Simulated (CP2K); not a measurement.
# C2HAlF2 (SMILES C#[C][Al]([F])[F]), step by step

Aim: a geometry optimisation (IPEA1-xTB), then the harmonic vibrations of C2HAlF2. 

The calculation is run with CP2K 2026.2.

4 further runs of the same task are left out: 1 that didn't finish, 3 set aside as unsound or not needed.

## Step 1: The structure to begin with

The species is C2HAlF2 (6 atoms), meant as a singlet with charge 0. As SMILES, `C#[C][Al]([F])[F]`. The coordinates come from a PBE0-D4/def2-TZVP relaxation. The run starts from this shape.

Bond lengths: C1–C2 1.208 Å, C2–Al3 1.877 Å, Al3–F4 1.635 Å, Al3–F5 1.635 Å, C1–H6 1.067 Å. Angles: C1–C2–Al3 180.0°, C2–Al3–F4 121.0°, C2–Al3–F5 121.0°, F4–Al3–F5 117.9°, C2–C1–H6 180.0°.

## Step 2: A structure relaxation at IPEA1-xTB (run 1)

The input, mol.inp:

```
&GLOBAL
  PROJECT mol
  RUN_TYPE GEO_OPT
  PRINT_LEVEL LOW
&END GLOBAL

&FORCE_EVAL
  METHOD QS
  &DFT
    # Quickstep
    &QS
      METHOD XTB
      EPS_DEFAULT 1.0E-10
      &XTB
        GFN_TYPE TBLITE
        &TBLITE
          METHOD IPEA1
        &END TBLITE
        CHECK_ATOMIC_CHARGES F
      &END XTB
    &END QS
    # cluster boundary conditions
    &POISSON
      PERIODIC NONE
      POISSON_SOLVER ANALYTIC
    &END POISSON
    &SCF
      SCF_GUESS ATOMIC
      EPS_SCF 1.0E-07
      MAX_SCF 150
      ADDED_MOS 4
      &DIAGONALIZATION
        ALGORITHM STANDARD
      &END DIAGONALIZATION
      &MIXING
        METHOD DIRECT_P_MIXING
        ALPHA 0.4
      &END MIXING
      &SMEAR ON
        METHOD FERMI_DIRAC
        ELECTRONIC_TEMPERATURE [K] 300
      &END SMEAR
    &END SCF
    &PRINT
      &MOMENTS
        PERIODIC F
        REFERENCE COM
        MAX_MOMENT 1
      &END MOMENTS
      &MULLIKEN OFF
      &END MULLIKEN
      &HIRSHFELD OFF
      &END HIRSHFELD
    &END PRINT
  &END DFT
  # structure
  &SUBSYS
    &CELL
      ABC 19.2 19.1 20
      PERIODIC NONE
    &END CELL
    &COORD
      SCALED T
      C    0.44664062   0.56148429   0.56071250
      C    0.48128646   0.53797644   0.51556250
      Al   0.53508333   0.50147382   0.44540750
      F    0.53452604   0.41775654   0.42837250
      F    0.58395833   0.55239529   0.39941250
      H    0.41604167   0.58224346   0.60058750
    &END COORD
  &END SUBSYS
&END FORCE_EVAL

# ionic moves
&MOTION
  &GEO_OPT
    OPTIMIZER BFGS
    MAX_ITER 100
    MAX_FORCE 1.0E-04
    RMS_FORCE 6.7E-05
  &END GEO_OPT
  # extra output
  &PRINT
    &TRAJECTORY
      &EACH
        GEO_OPT 1
      &END EACH
    &END TRAJECTORY
    &FORCES ON
      &EACH
        GEO_OPT 1
      &END EACH
    &END FORCES
    &RESTART OFF
    &END RESTART
    &RESTART_HISTORY OFF
    &END RESTART_HISTORY
  &END PRINT
&END MOTION
```

Launch:

```console
$ OMP_NUM_THREADS=1 cp2k.psmp mol.inp > mol.out
```

Log (excerpt; [...] marks lines left out):

```text
CP2K| version string:                                       CP2K version 2026.2
[...]
 GLOBAL| Method name                                                        CP2K
[...]
 GLOBAL| Run type                                                        GEO_OPT
[...]
                             - Atoms:                                          6
[...]
                             - Spherical basis functions:                     31
[...]
 Number of electrons:                                                         26
[...]
  *** SCF run converged in    18 steps ***
[...]
 ENERGY| Total FORCE_EVAL ( QS ) energy [hartree]            -17.529552883004246
[...]
 OPT| Step number                                                              0
[...]
 OPT| Total energy [hartree]                                      -17.5295528830
[...]
 OPT| Step number                                                              5
[...]
 OPT| Total energy [hartree]                                      -17.5304829599
[...]
 OPT| Step number                                                              6
[...]
 OPT| Total energy [hartree]                                      -17.5304830685
[...]
 ***                    GEOMETRY OPTIMIZATION COMPLETED                      ***
[...]
  *** SCF run converged in     1 steps ***
[...]
  Fermi energy:                                                -0.28041243192408
[...]
 TB_DIPOLE| Moment [Debye]         -2.03596096       1.37435276       2.76544065
 TB_DIPOLE| Derivative [a.u.]       0.00000000       0.00000000       0.00000000
 ENERGY| Total FORCE_EVAL ( QS ) energy [hartree]            -17.530483068520144
[...]
```

Run time: 0.6 s. Hardware: 1 thread of Arm Neoverse N1, shared host; peak memory 0.14 GiB.

Step by step:

```csv
step,energy from the first frame kept (eV),largest force (eV/Å)
1,0.0000,0.2706
2,-0.0067,0.2159
3,-0.0077,0.1413
4,-0.0080,0.0247
5,-0.0080,0.0076
6,-0.0080,0.0035
7,-0.0080,0.0035
```

After the run. Bond lengths: C1–C2 1.212 Å, C2–Al3 1.859 Å, Al3–F4 1.622 Å, Al3–F5 1.622 Å, C1–H6 1.060 Å. Angles: C1–C2–Al3 180.0°, C2–Al3–F4 123.7°, C2–Al3–F5 123.7°, F4–Al3–F5 112.6°, C2–C1–H6 180.0°.

## Step 3: The harmonic vibrations at IPEA1-xTB (run 2)

The input, molecule.xyz:

```xyz
6

C      8.567714    10.729583    11.224773
C      9.235043    10.279160    10.318696
Al    10.258274     9.588454     8.928909
F     10.296684     8.015628     8.534742
F     11.210784    10.492336     7.976888
H      7.984202    11.123439    12.017090
```

The input, cp2k_ase.py:

```python
import numpy as np
from ase.io import read
from ase.calculators.cp2k import CP2K
from ase.vibrations import Vibrations
from ase.thermochemistry import IdealGasThermo

atoms = read("molecule.xyz")
atoms.set_cell([19.2, 19.1, 20.0])
atoms.center()
template = """
&FORCE_EVAL
  METHOD QS
  &DFT
    &QS
      METHOD XTB
      EPS_DEFAULT 1.0E-10
      &XTB
        GFN_TYPE TBLITE
        &TBLITE
          METHOD IPEA1
        &END TBLITE
        CHECK_ATOMIC_CHARGES F
      &END XTB
    &END QS
    &POISSON
      PERIODIC NONE
      POISSON_SOLVER ANALYTIC
    &END POISSON
    &SCF
      SCF_GUESS ATOMIC
      EPS_SCF 1.0E-08
      MAX_SCF 150
      ADDED_MOS 4
      &DIAGONALIZATION
        ALGORITHM STANDARD
      &END DIAGONALIZATION
      &MIXING
        METHOD DIRECT_P_MIXING
        ALPHA 0.4
      &END MIXING
      &SMEAR ON
        METHOD FERMI_DIRAC
        ELECTRONIC_TEMPERATURE [K] 300
      &END SMEAR
    &END SCF
    &PRINT
      &MOMENTS
        PERIODIC F
        REFERENCE COM
        MAX_MOMENT 1
      &END MOMENTS
      &MULLIKEN OFF
      &END MULLIKEN
      &HIRSHFELD OFF
      &END HIRSHFELD
    &END PRINT
  &END DFT
  &SUBSYS
  &END SUBSYS
&END FORCE_EVAL
"""
calculator = CP2K(command="cp2k.psmp -s", label="qs", inp=template, basis_set=None, basis_set_file=None, potential_file=None, pseudo_potential=None, xc=None, cutoff=None, max_scf=None, charge=None, uks=False,
            force_eval_method=None, print_level="LOW", poisson_solver=None, stress_tensor=False)
atoms.calc = calculator
energy = atoms.get_potential_energy()
print(f"energy {energy:.6f} eV")
vib = Vibrations(atoms, delta=0.005)
vib.run()
vib.summary()
modes = vib.get_energies()[-12:]
thermo = IdealGasThermo(vib_energies=modes, potentialenergy=energy, atoms=atoms, geometry="nonlinear", symmetrynumber=2, spin=0, ignore_imag_modes=True)
thermo.get_gibbs_energy(temperature=298.15, pressure=101325.0)
```

Launch:

```console
$ OMP_NUM_THREADS=1 python cp2k_ase.py
```

Log:

```text
energy -477.028704 eV
---------------------
  #    meV     cm^-1
---------------------
  0    0.0i      0.0i
  1    0.0i      0.0i
  2    0.0i      0.0i
  3    0.2       1.7
  4    0.4       3.5
  5    0.5       4.3
  6   13.4     108.0
  7   16.7     135.0
  8   29.7     239.5
  9   32.7     263.8
 10   36.0     290.5
 11   69.3     559.1
 12   94.3     760.3
 13   96.6     779.5
 14   97.4     785.9
 15   97.5     786.2
 16  292.5    2359.5
 17  476.6    3843.7
---------------------
Zero-point energy: 0.677 eV
Enthalpy components at T = 298.15 K:
===============================
Enthalpy components at T = 298.15 K:
===============================
E_pot               -477.029 eV
E_ZPE                  0.676 eV
Cv_trans (0->T)        0.039 eV
Cv_rot (0->T)          0.039 eV
Cv_vib (0->T)          0.090 eV
-------------------------------
U                   -476.185 eV
===============================
(C_v -> C_p)           0.026 eV
-------------------------------
H                   -476.159 eV
===============================

Entropy components at T = 298.15 K and P = 101325.0 Pa:
=================================================
{"":15s}{"S":13s}     {"T*S:13s}
S_trans (1 bar)    0.0017099 eV/K        0.510 eV
S_rot              0.0010925 eV/K        0.326 eV
S_elec             0.0000000 eV/K        0.000 eV
S_vib              0.0005430 eV/K        0.162 eV
S (1 bar -> P)    -0.0000011 eV/K       -0.000 eV
-------------------------------------------------
S                  0.0033443 eV/K        0.997 eV
=================================================

Free energy components at T = 298.15 K and P = 101325.0 Pa:
=======================
    H       -476.159 eV
 -T*S         -0.997 eV
-----------------------
    G       -477.156 eV
=======================
```

qs.out (excerpt; [...] marks lines left out):

```text
CP2K| version string:                                       CP2K version 2026.2
[...]
 GLOBAL| Method name                                                        CP2K
[...]
 GLOBAL| Run type                                                   ENERGY_FORCE
[...]
 *** WARNING in qs_kind_types.F:2330 :: Information provided in the input ***
 *** file regarding BASIS for KIND <C> will be ignored!                   ***
 *** WARNING in qs_kind_types.F:2330 :: Information provided in the input ***
 *** file regarding BASIS for KIND <Al> will be ignored!                  ***
 *** WARNING in qs_kind_types.F:2330 :: Information provided in the input ***
 *** file regarding BASIS for KIND <F> will be ignored!                   ***
 *** WARNING in qs_kind_types.F:2330 :: Information provided in the input ***
 *** file regarding BASIS for KIND <H> will be ignored!                   ***
[...]
                             - Atoms:                                          6
[...]
                             - Spherical basis functions:                     31
[...]
 Number of electrons:                                                         26
[...]
  *** SCF run converged in    19 steps ***
[...]
 ENERGY| Total FORCE_EVAL ( QS ) energy [hartree]            -17.530483068431259
[...]
  *** SCF run converged in     9 steps ***
[...]
  Fermi energy:                                                -0.28013848510987
[...]
 TB_DIPOLE| Moment [Debye]         -2.04203659       1.37700414       2.77220295
 TB_DIPOLE| Derivative [a.u.]       0.00000000       0.00000000       0.00000000
 ENERGY| Total FORCE_EVAL ( QS ) energy [hartree]            -17.530462764895496
[...]
```

Run time: 3.3 s. Hardware: 1 thread of Arm Neoverse N1, shared host; peak memory 0.14 GiB.

## Step 4: Results

| quantity | value |
| --- | --- |
| run 1, IPEA1-xTB: total energy at the end | -17.53048 Eh |
| run 1, IPEA1-xTB: dipole moment (from atomic charges alone) | 3.70 D |
| run 2, IPEA1-xTB: lowest harmonic wavenumber | 108 cm⁻¹ |
| run 2, IPEA1-xTB: highest harmonic wavenumber | 3844 cm⁻¹ |
| run 2, IPEA1-xTB: zero-point energy | 65.2 kJ/mol |
| run 2, IPEA1-xTB: ideal-gas entropy at 298.15 K (symmetry number 2 as used) | 77.1 cal/(mol K) |

What this shows: The dipole (run 1, IPEA1-xTB) comes from point charges on the atoms alone, without atomic dipoles, so it is partial. The optimisation (run 1, IPEA1-xTB) took 6 steps and changed the energy by -0.025 eV. All 12 modes (run 2, IPEA1-xTB) are real, so the shape is a minimum at this level.
